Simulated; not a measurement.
# Al3Ir: one candidate of a structure search, part 2 of 2

Aim: relax a trial structure of Al3Ir and see where it ends.

DFT PBE, scalar-relativistic, plane waves, PAW.

## (5) Full relaxation

The end of the coarse run is made exact in the group found at a tolerance of 0.06 Å and reduced to its primitive cell.

Contents of input.yaml:

```yaml
crystal:
  lattice:
    - [2.7516506483, 0.0, 0.0]
    - [-1.3758253241, 2.3829993638, 0.0]
    - [0.0, 0.0, 10.5740106055]
  atoms:
    - { symbol: Al, position: [0.0, 0.0, 0.2380649874] }
    - { symbol: Al, position: [0.0, 0.0, 0.7619350126] }
    - { symbol: Al, position: [0.0, 0.0, 0.5] }
    - { symbol: Ir, position: [0.0, 0.0, 0.0] }
basis:
  ecutwfc: 420
kpoints:
  mp_grid: { grid: [18, 18, 6] }
hamiltonian:
  xc: pbe
scf:
  occupations: { method: gaussian, width: 0.1 }
output:
  forces: true
  stress: true
  eigenvalues: true
  write_density: true
  write_potential: true
  elf: true
  volumetric_format: npy
relax:
  adjacent_minimum: "off"
  f_tol: 0.01
  max_steps: 80
  cell: { stress_tol: 0.05 }
```

On the command line:

```bash
$ dft run input.yaml --threads 1 --pin off --max-ram 2560MiB --backend cpu --events-out ev --progress --plain --runs-dir out
```

Standard output:

```text
Warning: RAYON_NUM_THREADS=1 ignored (pool sized by the plan → 1); use --threads N
Engine: dft, x86_64-unknown-linux-gnu
Pseudopotentials: kind: paw
Pseudopotential: Al, paw, valence charge 3, recommended cutoff 420 eV (normal), Al.paw
Pseudopotential: Ir, paw, valence charge 17, recommended cutoff 420 eV (normal), Ir.paw
Functional definition: PBE
  parameter kappa = 0.804
  parameter beta = 0.06672455060314922
  exchange = pbe_x(kappa = kappa, mu = beta*pi^2/3)
  correlation = pbe_c(beta = beta)
Crystal: 4 atoms, lattice volume = 69.336 Å³
Basis set: ecut = 420 eV, 1361 PW (Γ), exchange–correlation on 40×40×144 points (8 copies of the dense FFT grid, shifted against one another)
Bands: 17, of which v1, the nominal top of the filled ones, is band 13 counted from 1 (12 counted from 0)
Symmetry: 24 space group operations
Space group: P6/mmm (ITA 191), of the structure as read, at distance tolerance 4.1e-5 Å
k-points: 148 of 1944
Non-local potential: Al, projectors of the file, l = 0: 2, l = 1: 2, l = 2: 1
Non-local potential: Ir, projectors of the file, l = 0: 3, l = 1: 2, l = 2: 2, l = 3: 1
PAW form: soft (Blöchl's): semilocal exchange-correlation on the pseudo side does not see the compensation charge
PAW one-centre angular grid: Al, 110 points (default); XC on 64 Gauss nodes
PAW one-centre angular grid: Ir, 590 points (default); XC on 64 Gauss nodes
Initial density: superposition of atomic densities (neutral atoms: chi_scale 0, normalization atom), corrected by the library's trained network
Initial wavefunctions: pseudopotential atomic-orbital guess
Functional: x = pbe(κ = 0.804, μ = 0.2195149727645171), c = pbe(β = 0.06672455060314922)
SCF iter   1: F=—  HF=-13546.980491 eV  |F-HF|=—  |Δ(HF+E_count)|=         —  Δρ=9.16e-3  dr2=5.21e-1  ethr=1.77e-3  ⟨swp⟩=6.0  Hψ=13515  notcnv=0
preconditioner: auto → none  [metal: Δε(μ)=0.018 eV  Ē_g=5.875 eV  σ=0.100 eV  W_gap=0.10  n_scr=6 (ndim 8)  ℏωp=18.9 eV  f_vac=0.000  D(μ)=2.81/eV (n_scr^D=26)  sad-step TF]
SCF iter   2: F=—  HF=-13546.980776 eV  |F-HF|=—  |Δ(HF+E_count)|=   2.84e-4  Δρ=9.42e-3  dr2=5.30e-1  ethr=1.77e-3  ⟨swp⟩=1.0  Hψ=3700  notcnv=0
SCF iter   3: F=—  HF=-13546.963922 eV  |F-HF|=—  |Δ(HF+E_count)|=   1.69e-2  Δρ=5.40e-3  dr2=9.04e-2  ethr=1.77e-3  ⟨swp⟩=1.0  Hψ=2503  notcnv=0
SCF iter   4: F=—  HF=-13546.959145 eV  |F-HF|=—  |Δ(HF+E_count)|=   4.78e-3  Δρ=2.19e-3  dr2=1.78e-2  ethr=3.48e-4  ⟨swp⟩=1.0  Hψ=2503  notcnv=0  defer=1
SCF iter   5: F=—  HF=-13546.958384 eV  |F-HF|=—  |Δ(HF+E_count)|=   7.61e-4  Δρ=7.23e-4  dr2=1.28e-4  ethr=6.84e-5  ⟨swp⟩=1.0  Hψ=2527  notcnv=0  defer=1
SCF iter   6: F=—  HF=-13546.958386 eV  |F-HF|=—  |Δ(HF+E_count)|=   2.00e-6  Δρ=1.37e-4  dr2=4.51e-6  ethr=4.93e-7  ⟨swp⟩=2.4  Hψ=3878  notcnv=0  defer=1
SCF iter   7: F=—  HF=-13546.958414 eV  |F-HF|=—  |Δ(HF+E_count)|=   2.78e-5  Δρ=1.93e-5  dr2=1.88e-7  ethr=1.74e-8  ⟨swp⟩=2.1  Hψ=4203  notcnv=0  defer=1
SCF iter   8: F=-13546.958414 eV  HF=-13546.958414 eV  |F-HF|=3.54e-9  |Δ(HF+E_count)|=   1.94e-8  Δρ=3.68e-6  dr2=7.28e-9  ethr=3.85e-10  ⟨swp⟩=7.7  Hψ=14713  notcnv=0
SCF 1 converged in 8 iterations: F = -13546.958414 eV  dr2 = 7.28e-9
relax step   1: F+E_penalty+E_count = -13546.95841368 eV  Δ(F+E_penalty+E_count) = +0.000e0 eV  max|allowed force component| = 1.805e-1 eV/Å  Δτ_max = 0.0000 Å  P = -0.299 GPa  Ω = 69.336 Å³  (8 SCF iters, dr2 threshold 1.00e-7 eV, accepted)
Crystal: 4 atoms, lattice volume = 69.494 Å³
Basis set: ecut = 420 eV, 1373 PW (Γ), exchange–correlation on 40×40×144 points (8 copies of the dense FFT grid, shifted against one another)
Initial density: handed on by an earlier stage of this run
Initial wavefunctions: those handed on with the density
iter 1 solved again at ethr=4.86e-4 eV; its pass at ethr=3.10e-3 eV (dr2=1.26e-1 eV) is discarded
SCF iter   1: F=—  HF=-13546.981674 eV  |F-HF|=—  |Δ(HF+E_count)|=         —  Δρ=4.33e-3  dr2=1.29e-1  ethr=4.86e-4  ⟨swp⟩=1.0  Hψ=14939  notcnv=0
preconditioner: auto → none  [metal: Δε(μ)=0.015 eV  Ē_g=5.872 eV  σ=0.100 eV  W_gap=0.08  n_scr=6 (ndim 8)  ℏωp=18.9 eV  f_vac=0.000  D(μ)=3.07/eV (n_scr^D=26)]
SCF iter   2: F=—  HF=-13546.975865 eV  |F-HF|=—  |Δ(HF+E_count)|=   5.81e-3  Δρ=1.98e-3  dr2=1.07e-2  ethr=4.86e-4  ⟨swp⟩=1.3  Hψ=2601  notcnv=0
SCF iter   3: F=—  HF=-13546.974295 eV  |F-HF|=—  |Δ(HF+E_count)|=   1.57e-3  Δρ=8.49e-4  dr2=3.85e-3  ethr=4.13e-5  ⟨swp⟩=2.1  Hψ=3436  notcnv=0
SCF iter   4: F=—  HF=-13546.974115 eV  |F-HF|=—  |Δ(HF+E_count)|=   1.81e-4  Δρ=3.89e-4  dr2=6.56e-4  ethr=1.48e-5  ⟨swp⟩=1.0  Hψ=2588  notcnv=0
SCF iter   5: F=—  HF=-13546.974086 eV  |F-HF|=—  |Δ(HF+E_count)|=   2.81e-5  Δρ=9.59e-5  dr2=3.21e-5  ethr=2.52e-6  ⟨swp⟩=1.0  Hψ=2516  notcnv=0
SCF iter   6: F=—  HF=-13546.974130 eV  |F-HF|=—  |Δ(HF+E_count)|=   4.37e-5  Δρ=1.58e-5  dr2=2.71e-7  ethr=1.54e-9  ⟨swp⟩=6.9  Hψ=15701  notcnv=0
SCF iter   7: F=-13546.974130 eV  HF=-13546.974130 eV  |F-HF|=9.82e-11  |Δ(HF+E_count)|=   5.36e-9  Δρ=1.91e-6  dr2=1.55e-9  ethr=1.04e-9  ⟨swp⟩=5.8  Hψ=13275  notcnv=0
SCF 2 converged in 7 iterations: F = -13546.974130 eV  dr2 = 1.55e-9
relax step   2: F+E_penalty+E_count = -13546.97413013 eV  Δ(F+E_penalty+E_count) = -1.572e-2 eV  max|allowed force component| = 4.308e-2 eV/Å  Δτ_max = 0.0433 Å  P = +0.323 GPa  Ω = 69.494 Å³  energy of the carried Pulay correction = -6.015e-5 eV  (7 SCF iters, dr2 threshold 4.00e-7 eV, accepted)
Crystal: 4 atoms, lattice volume = 69.747 Å³
iter 1 solved again at ethr=1.12e-5 eV; its pass at ethr=3.10e-3 eV (dr2=2.92e-3 eV) is discarded
SCF iter   1: F=—  HF=-13546.976058 eV  |F-HF|=—  |Δ(HF+E_count)|=         —  Δρ=8.14e-4  dr2=3.22e-3  ethr=1.12e-5  ⟨swp⟩=2.5  Hψ=14244  notcnv=0
preconditioner: auto → none  [metal: Δε(μ)=0.003 eV  Ē_g=5.842 eV  σ=0.100 eV  W_gap=0.02  n_scr=6 (ndim 8)  ℏωp=18.9 eV  f_vac=0.000  D(μ)=3.10/eV (n_scr^D=26)]
SCF iter   2: F=—  HF=-13546.975821 eV  |F-HF|=—  |Δ(HF+E_count)|=   2.37e-4  Δρ=3.95e-4  dr2=3.83e-4  ethr=1.12e-5  ⟨swp⟩=1.5  Hψ=2683  notcnv=0
SCF iter   3: F=—  HF=-13546.975808 eV  |F-HF|=—  |Δ(HF+E_count)|=   1.28e-5  Δρ=1.67e-4  dr2=1.57e-4  ethr=1.47e-6  ⟨swp⟩=1.9  Hψ=3400  notcnv=0
SCF iter   4: F=—  HF=-13546.975801 eV  |F-HF|=—  |Δ(HF+E_count)|=   7.36e-6  Δρ=8.31e-5  dr2=3.61e-5  ethr=6.03e-7  ⟨swp⟩=1.0  Hψ=2516  notcnv=0
SCF iter   5: F=—  HF=-13546.975799 eV  |F-HF|=—  |Δ(HF+E_count)|=   2.19e-6  Δρ=2.30e-5  dr2=1.98e-6  ethr=1.39e-7  ⟨swp⟩=1.0  Hψ=2519  notcnv=0
SCF iter   6: F=-13546.975799 eV  HF=-13546.975799 eV  |F-HF|=8.75e-9  |Δ(HF+E_count)|=   1.02e-7  Δρ=4.61e-6  dr2=1.40e-8  ethr=1.54e-9  ⟨swp⟩=7.4  Hψ=13957  notcnv=0
SCF 3 converged in 6 iterations: F = -13546.975799 eV  dr2 = 1.40e-8
relax step   3: F+E_penalty+E_count = -13546.97579866 eV  Δ(F+E_penalty+E_count) = -1.669e-3 eV  max|allowed force component| = 4.506e-2 eV/Å  Δτ_max = 0.0059 Å  P = +0.078 GPa  Ω = 69.747 Å³  energy of the carried Pulay correction = -1.564e-4 eV  (6 SCF iters, dr2 threshold 4.00e-7 eV, accepted)
Crystal: 4 atoms, lattice volume = 69.817 Å³
Basis set: ecut = 420 eV, 1375 PW (Γ), exchange–correlation on 40×40×144 points (8 copies of the dense FFT grid, shifted against one another)
iter 1 solved again at ethr=9.03e-5 eV; its pass at ethr=3.10e-3 eV (dr2=2.35e-2 eV) is discarded
SCF iter   1: F=—  HF=-13546.978028 eV  |F-HF|=—  |Δ(HF+E_count)|=         —  Δρ=2.52e-3  dr2=2.28e-2  ethr=9.03e-5  ⟨swp⟩=1.1  Hψ=13689  notcnv=0
preconditioner: auto → none  [metal: Δε(μ)=0.006 eV  Ē_g=5.819 eV  σ=0.100 eV  W_gap=0.03  n_scr=6 (ndim 8)  ℏωp=18.9 eV  f_vac=0.000  D(μ)=3.05/eV (n_scr^D=26)]
SCF iter   2: F=—  HF=-13546.976940 eV  |F-HF|=—  |Δ(HF+E_count)|=   1.09e-3  Δρ=5.59e-4  dr2=4.99e-4  ethr=8.75e-5  ⟨swp⟩=1.0  Hψ=2516  notcnv=0
SCF iter   3: F=—  HF=-13546.976880 eV  |F-HF|=—  |Δ(HF+E_count)|=   6.04e-5  Δρ=2.46e-4  dr2=7.72e-4  ethr=1.92e-6  ⟨swp⟩=2.1  Hψ=3710  notcnv=0
SCF iter   4: F=—  HF=-13546.976841 eV  |F-HF|=—  |Δ(HF+E_count)|=   3.85e-5  Δρ=1.06e-4  dr2=1.23e-5  ethr=1.92e-6  ⟨swp⟩=1.2  Hψ=2557  notcnv=0
SCF iter   5: F=—  HF=-13546.976861 eV  |F-HF|=—  |Δ(HF+E_count)|=   1.93e-5  Δρ=2.93e-5  dr2=4.78e-7  ethr=4.75e-8  ⟨swp⟩=1.1  Hψ=2539  notcnv=0
SCF iter   6: F=-13546.976861 eV  HF=-13546.976861 eV  |F-HF|=1.28e-9  |Δ(HF+E_count)|=   2.27e-8  Δρ=4.70e-6  dr2=7.66e-9  ethr=1.54e-9  ⟨swp⟩=7.3  Hψ=14482  notcnv=0
SCF 4 converged in 6 iterations: F = -13546.976861 eV  dr2 = 7.66e-9
relax step   4: F+E_penalty+E_count = -13546.97686067 eV  Δ(F+E_penalty+E_count) = -1.062e-3 eV  max|allowed force component| = 2.003e-3 eV/Å  Δτ_max = 0.0028 Å  P = -0.011 GPa  Ω = 69.817 Å³  energy of the carried Pulay correction = -1.825e-4 eV  (6 SCF iters, dr2 threshold 4.00e-7 eV, accepted)
Crystal: 4 atoms, lattice volume = 69.800 Å³
iter 1 solved again at ethr=6.85e-8 eV; its pass at ethr=3.10e-3 eV (dr2=1.78e-5 eV) is discarded
SCF iter   1: F=—  HF=-13546.976853 eV  |F-HF|=—  |Δ(HF+E_count)|=         —  Δρ=1.14e-4  dr2=1.82e-5  ethr=6.85e-8  ⟨swp⟩=2.1  Hψ=14106  notcnv=0
preconditioner: auto → none  [metal: Δε(μ)=0.016 eV  Ē_g=5.828 eV  σ=0.100 eV  W_gap=0.09  n_scr=6 (ndim 8)  ℏωp=18.9 eV  f_vac=0.000  D(μ)=3.12/eV (n_scr^D=26)]
SCF iter   2: F=—  HF=-13546.976876 eV  |F-HF|=—  |Δ(HF+E_count)|=   2.25e-5  Δρ=2.25e-5  dr2=1.37e-6  ethr=6.85e-8  ⟨swp⟩=1.7  Hψ=3194  notcnv=0
SCF iter   3: F=—  HF=-13546.976873 eV  |F-HF|=—  |Δ(HF+E_count)|=   3.05e-6  Δρ=7.11e-6  dr2=1.07e-7  ethr=5.27e-9  ⟨swp⟩=1.4  Hψ=2667  notcnv=0
SCF iter   4: F=—  HF=-13546.976873 eV  |F-HF|=—  |Δ(HF+E_count)|=   1.53e-8  Δρ=3.03e-6  dr2=4.71e-8  ethr=4.13e-10  ⟨swp⟩=2.1  Hψ=3555  notcnv=0
iter 5 did not close the SCF: its close was put off for the readings that it lacked (scf_convergence_deferred on its scf_iter line)
SCF iter   5: F=-13546.976873 eV  HF=-13546.976873 eV  |F-HF|=2.42e-9  |Δ(HF+E_count)|=   2.16e-9  Δρ=1.26e-6  dr2=2.95e-9  ethr=1.81e-10  ⟨swp⟩=1.0  Hψ=2518  notcnv=0
SCF iter   6: F=-13546.976873 eV  HF=-13546.976873 eV  |F-HF|=9.28e-11  |Δ(HF+E_count)|=  8.55e-11  Δρ=2.64e-7  dr2=1.09e-10  ethr=1.13e-11  ⟨swp⟩=4.6  Hψ=11294  notcnv=0
SCF 5 converged in 6 iterations: F = -13546.976873 eV  dr2 = 1.09e-10
relax step   5: F+E_penalty+E_count = -13546.97687251 eV  Δ(F+E_penalty+E_count) = -1.184e-5 eV  max|allowed force component| = 2.566e-4 eV/Å  Δτ_max = 0.0001 Å  P = +0.006 GPa  Ω = 69.800 Å³  energy of the carried Pulay correction = -1.764e-4 eV  (6 SCF iters, dr2 threshold 7.20e-9 eV, accepted)
Basis set: ecut = 420 eV, 1375 PW (Γ), exchange–correlation on 40×40×150 points (8 copies of the dense FFT grid, shifted against one another)
Initial wavefunctions: pseudopotential atomic-orbital guess (no wavefunctions were taken with the density)
iter 1 solved again at ethr=1.20e-7 eV; its pass at ethr=3.10e-3 eV (dr2=3.12e-5 eV) is discarded
SCF iter   1: F=—  HF=-13546.977030 eV  |F-HF|=—  |Δ(HF+E_count)|=         —  Δρ=1.01e-4  dr2=2.31e-7  ethr=1.20e-7  ⟨swp⟩=3.0  Hψ=20207  notcnv=0
preconditioner: auto → none  [metal: Δε(μ)=0.017 eV  Ē_g=5.828 eV  σ=0.100 eV  W_gap=0.09  n_scr=6 (ndim 8)  ℏωp=18.9 eV  f_vac=0.000  D(μ)=3.12/eV (n_scr^D=26)]
SCF iter   2: F=—  HF=-13546.977049 eV  |F-HF|=—  |Δ(HF+E_count)|=   1.86e-5  Δρ=5.03e-5  dr2=6.56e-8  ethr=8.88e-10  ⟨swp⟩=2.0  Hψ=3789  notcnv=0
SCF iter   3: F=—  HF=-13546.977055 eV  |F-HF|=—  |Δ(HF+E_count)|=   5.72e-6  Δρ=1.25e-5  dr2=1.15e-7  ethr=2.52e-10  ⟨swp⟩=2.1  Hψ=3756  notcnv=0
SCF iter   4: F=—  HF=-13546.977055 eV  |F-HF|=—  |Δ(HF+E_count)|=   3.36e-7  Δρ=1.77e-6  dr2=1.68e-9  ethr=2.52e-10  ⟨swp⟩=1.4  Hψ=2679  notcnv=0
SCF iter   5: F=—  HF=-13546.977055 eV  |F-HF|=—  |Δ(HF+E_count)|=   4.95e-9  Δρ=4.37e-7  dr2=1.89e-10  ethr=6.47e-12  ⟨swp⟩=2.0  Hψ=3334  notcnv=0
SCF iter   6: F=-13546.977055 eV  HF=-13546.977055 eV  |F-HF|=1.82e-12  |Δ(HF+E_count)|=  1.69e-10  Δρ=7.57e-8  dr2=7.50e-12  ethr=1.00e-12  ⟨swp⟩=5.0  Hψ=10290  notcnv=0
SCF 6 converged in 6 iterations: F = -13546.977055 eV  dr2 = 7.50e-12
relax step   6: F+E_penalty+E_count = -13546.97705510 eV  Δ(F+E_penalty+E_count) = -1.826e-4 eV  max|allowed force component| = 2.884e-4 eV/Å  Δτ_max = 0.0000 Å  P = +0.010 GPa  Ω = 69.800 Å³  stress off target by 1.95e-2 GPa  SCF on the basis re-selected at this cell (its energy is not comparable with the rows above)  (6 SCF iters)
basis re-selected at this cell: Δ(F+E_penalty+E_count) = -1.826e-4 eV, ΔP = +0.004 GPa vs the last step (what re-selecting the basis moved, of the pressure what is left beyond the Pulay correction that the steps carried, after the strain that the cell walked since its last selection, with what the two solves' SCF thresholds leave and, on support functions, any second-order correction that the steps lacked; it is no measure of the basis error at this ecutwfc). The dense FFT grid was sized anew with the basis: this SCF ran on 20×20×75 points, the steps before it on 20×20×72, so part of this shift can come from that change (see relax.cell in the input reference). This SCF's stress stands 1.95e-2 GPa from its target on what of the cell is left free (relax.cell.stress_tol is 5.00e-2 GPa) and its largest allowed force component is 2.88e-4 eV/Å (relax.f_tol is 1.00e-2 eV/Å): within both
SCF converged after 6 iterations
Free energy (F): -13546.977055 eV
Harris-Foulkes:  -13546.977055 eV  (|F-HF|=1.82e-12)
Internal energy: -13546.961441 eV  (E = F + TS)
E sigma→0 (E₀):  -13546.969248 eV
Entropy (-TS):   -0.015614 eV (-3.904 meV/atom)
Fermi energy:    10.225798 eV
--- Per-component energies (eV) ---
  E_band       = -273.489983
  E_kinetic    = 688.580222
  E_local      = -5143.477594  (includes V_loc(G=0)·N_el)
  E_nonlocal   = 106.029058
  E_hartree    = 2351.667374
  E_xc         = -385.247432
  E_vxc        = -384.300837  (∫ρ·V_xc dr)
  E_paw        = -10625.983337  (= ΣΔE_a)
  E_vpaw       = -243.655435  (= ΣTr[D̂ρ^β])
  E_aug_tail   = 0.000054  (compensation charges beyond the density's cutoff)
  E_ewald      = -538.529784
  E_smearing   = -0.015614  (= −TS)
  E_closure    = 0.000000  (closes the sum)
  Σ components = -13546.977055   (vs F -13546.977055, Δ=0.00e0)
--- Forces (eV/Å), atoms counted from 1 ---
  atom   1  Al     0.00000000     0.00000000     0.00028836
  atom   2  Al     0.00000000     0.00000000    -0.00028836
  atom   3  Al     0.00000000     0.00000000     0.00000000
  atom   4  Ir     0.00000000    -0.00000000     0.00000000
  max |Σ_I F_I| component: 5.78e-19 eV/Å
--- Stress (GPa, compression-positive) ---
        0.004541       0.000000       0.000000
       -0.000000       0.004541       0.000000
        0.000000       0.000000       0.019518
  P = ⅓ Tr σ = 0.0095 GPa (0.095 kbar)
--- Band table (eV; the first three rows and the last of 148) ---
  k-point 0: bands = ["-81.5111", "-38.2747", "-38.1908", "-38.1908", "-0.0149", "1.1343", "1.4654", "3.7252", "6.0988", "6.7346", "7.8740", "7.8740", "10.4399", "10.4399", "11.8193", "13.4219", "19.9995"]
  k-point 1: bands = ["-81.5111", "-38.2747", "-38.1908", "-38.1908", "0.0217", "0.8839", "1.7637", "3.6206", "5.8095", "7.1993", "7.8740", "7.8740", "10.4399", "10.4399", "11.2169", "14.0772", "19.3215"]
  k-point 2: bands = ["-81.5112", "-38.2747", "-38.1908", "-38.1908", "0.1295", "0.5785", "2.1913", "3.3436", "5.5368", "7.8740", "7.8740", "7.9529", "10.2791", "10.4398", "10.4398", "15.1677", "18.1737"]
  k-point 147: bands = ["-81.4650", "-38.5894", "-38.5894", "-38.1883", "6.7946", "6.7946", "7.0829", "7.1637", "7.1637", "8.8759", "8.8759", "9.2629", "9.6400", "9.6400", "11.0541", "11.0541", "11.0597"]
--- Relaxed structure (5 steps of the walk, 5 accepted, 1 SCFs on fresh bases) ---
  F+E_penalty+E_count = -13546.97705510 eV   max|allowed force component| = 2.884e-4 eV/Å   (the final SCF, on the basis selected at the relaxed cell)
  cell:  # Å, volume = 69.8004 Å³
    - [2.728825239452083, -2.862811872658949e-11, 0.0]
    - [-1.364412619701249, 2.363231979867972, 0.0]
    - [0.0, 0.0, 10.823702039375018]
  atoms:
    - { symbol: Al, position: [9.370912036480086e-36, 9.628747920136063e-36, 0.23369177801294766] }
    - { symbol: Al, position: [1.5987201892107416e-36, -2.9993105839626706e-36, 0.7663082219870522] }
    - { symbol: Al, position: [-9.02876650453196e-36, -3.8408877724631516e-36, 0.4999999999999999] }
    - { symbol: Ir, position: [-1.9408657211588698e-36, -2.7885495637102403e-36, 0.0] }
```

Wall time 63 s (1 thread of AMD EPYC 7R43 (Zen 3), shared host); peak memory 0.51 GiB.

Step by step:

```csv
step,energy from step 1 (eV/cell),largest force component (eV/Å),pressure (GPa),volume (Å³)
1,0.0000,0.1805,-0.30,69.34
2,-0.0157,0.0431,0.32,69.49
3,-0.0174,0.0451,0.08,69.75
4,-0.0184,0.0020,-0.01,69.82
5,-0.0185,0.0003,0.01,69.80
6,-0.0186,0.0003,0.01,69.80
```

Step 1 is the start. Step 6 repeats the geometry before it on a plane-wave basis chosen anew for that cell, so its energy need not be comparable with the rows above.

|  | before | after | change |
| --- | --- | --- | --- |
| a (Å) | 2.752 | 2.729 | -0.8 % |
| b (Å) | 2.752 | 2.729 | -0.8 % |
| c (Å) | 10.574 | 10.824 | +2.4 % |
| volume (Å³/atom) | 17.33 | 17.45 | +0.7 % |
| shortest distance (Å) | 2.517 | 2.529 | +0.5 % |
| space group (0.01 Å) | P6/mmm | P6/mmm | same |

The run keeps the 24 symmetry operations of the start, so it could not have lowered the symmetry.

Density in a lattice plane of the grid's cell (edges 2.73 and 10.82 Å, at 0.000 of the third edge), which holds Al and Ir.

Values in e/Å³, 12 rows by 6 columns:
```
1.44 0.89 0.33 0.20 0.33 0.89
0.21 0.21 0.18 0.15 0.18 0.21
0.07 0.11 0.23 0.23 0.23 0.11
0.19 0.17 0.13 0.11 0.13 0.17
0.19 0.18 0.15 0.13 0.15 0.18
0.07 0.11 0.23 0.24 0.23 0.11
0.19 0.18 0.15 0.13 0.15 0.18
0.19 0.17 0.13 0.11 0.13 0.17
0.07 0.11 0.23 0.23 0.23 0.11
0.21 0.21 0.18 0.15 0.18 0.21
1.44 0.89 0.33 0.20 0.33 0.89
8.94 6.90 1.30 0.42 1.30 6.90
```
Columns run along the first of these edges and rows up along the second, over one cell in 6 and 12 even steps from the bottom left corner. Atoms in the plane (fractional): Al at (0.00, 0.23), Al at (0.00, 0.77), Al at (1.00, 0.50), Ir at (1.00, 0.00).

ELF in the same plane.

Values, 12 rows by 6 columns:
```
0.40 0.38 0.29 0.25 0.29 0.38
0.41 0.45 0.42 0.35 0.42 0.45
0.30 0.09 0.66 0.73 0.66 0.09
0.71 0.62 0.43 0.32 0.43 0.62
0.61 0.59 0.48 0.39 0.48 0.59
0.40 0.07 0.66 0.74 0.66 0.07
0.61 0.59 0.48 0.39 0.48 0.59
0.71 0.62 0.43 0.32 0.43 0.62
0.30 0.09 0.66 0.73 0.66 0.09
0.41 0.45 0.42 0.35 0.42 0.45
0.40 0.38 0.29 0.25 0.29 0.38
0.29 0.64 0.35 0.37 0.35 0.64
```
Columns run along the first of these edges and rows up along the second, over one cell in 6 and 12 even steps from the bottom left corner. Atoms in the plane (fractional): Al at (0.00, 0.23), Al at (0.00, 0.77), Al at (1.00, 0.50), Ir at (1.00, 0.00).

Both are smooth fields of the valence electrons: close to the nuclei they are not physical.

The highest ELF values outside the cores: 0.75 on the Al–Al line, 1.2 Å from Al; 0.64 on the Al–Ir line, 1.0 Å from Al.

## (6) A further run, with the input changed

Edit input.yaml of step 5 so:

```diff
@@ -18,10 +18,7 @@
   occupations: { method: gaussian, width: 0.1 }
+  max_iter: 100
 output:
   forces: true
+  eigenvalues: true
   stress: true
-  eigenvalues: true
-  write_density: true
-  write_potential: true
-  elf: true
-  volumetric_format: npy
 relax:
@@ -31 +28,2 @@
   cell: { stress_tol: 0.05 }
+total_charge: 4
```

On the command line:

```bash
$ dft run input.yaml --threads 1 --pin off --max-ram 2560MiB --backend cpu --events-out ev --progress --plain --runs-dir out
```

Standard output (excerpt; [...] marks lines left out):

```text
Warning: RAYON_NUM_THREADS=1 ignored (pool sized by the plan → 1); use --threads N
[...]
[... 4 set-up lines as earlier in the session ...]
[...]
Crystal: 4 atoms, lattice volume = 69.336 Å³
[...]
  cell:  # Å, volume = 107.0046 Å³
    - [2.963566761245514, -3.109075615786816e-11, 0.0]
    - [-1.4817833805958316, 2.566524101065333, 0.0]
    - [0.0, 0.0, 14.068325156668362]
  atoms:
    - { symbol: Al, position: [-1.0009585862598518e-35, 7.765080081525081e-35, 0.19085786582278927] }
    - { symbol: Al, position: [7.230805928229353e-35, 4.3975978138902465e-35, 0.8091421341772104] }
    - { symbol: Al, position: [1.588244470318621e-35, -1.205861804599072e-34, 0.5] }
    - { symbol: Ir, position: [-7.818091812288128e-35, -1.0405984942461289e-36, 6.562215759740216e-19] }
```

Run time: 3.5 min. Hardware: 1 thread of AMD EPYC 7R43 (Zen 3), shared host; peak memory 0.56 GiB.

## (7) A look at that input

The program finished normally. That alone doesn't make the input a sound one.

In the input, total_charge is 4. The typed charge changes the electron count, so this is no longer the system that was meant.

The way back: delete total_charge (the default then holds).

```
    run     ending   energy change  pressure (GPa)  gap (eV)  force (eV/Å)  cycles     time
 step 5  converged               -             0.0      0.00          0.00       -     63 s
altered  converged  not comparable             0.0      0.00          0.00       -  3.5 min
```

Total energies don't compare across a change of charge; the final volume goes from 69.80 to 107.00 Å³. A charged periodic cell is neutralised by a uniform background, so its energy and pressure also depend on the cell's size.

## (8) What came out

The summary covers parts 1 to 2. Changes of volume or cell count from the first structure of part 1.

| quantity | value |
| --- | --- |
| symmetry at the end (tolerance 0.05 Å) | space group P6/mmm (No. 191) |
| conventional cell | a = 2.729 Å, b = 2.729 Å, c = 10.824 Å, α = 90.00°, β = 90.00°, γ = 120.00° |
| volume | 17.45 Å³/atom |
| energy over the elements | +0.21 eV/atom |
| gap on the mesh | none (metal) |

The symmetry goes from space group Cmmm (No. 65) to space group P6/mmm (No. 191), and the volume per atom grows by 19.5 % from the first guess. With a positive formation energy it can't be a ground state. No finished test with a distortion of lower symmetry is shown, so the end may be a saddle point. The runs treat Ir without spin-orbit coupling. Other magnetic orders were not searched.
